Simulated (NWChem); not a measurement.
```
                 SMILES   formula  geometry optimised at
-  --------------------  --------  ---------------------
A  FC1=C[C@H](F)[SiH2]1  C3H4F2Si          PBE0/def2-SVP
B     [SiH3]B([SiH3])Cl  BSi2H6Cl    PBE-D3(BJ)/def2-SVP
C           N#CCC[SiH3]   C3H7NSi          PBE0/def2-SVP
D            C(/Br)=C/F   C2H2BrF          PBE0/def2-SVP
```

### Question
Rank by dipole moment, lowest first, as NWChem gives it at BLYP/def2-SVP. Flexible species stand in one conformer each, which need not be the lowest.

### Answer
B (0.27 D), A (1.13 D), D (1.67 D), C (3.67 D)
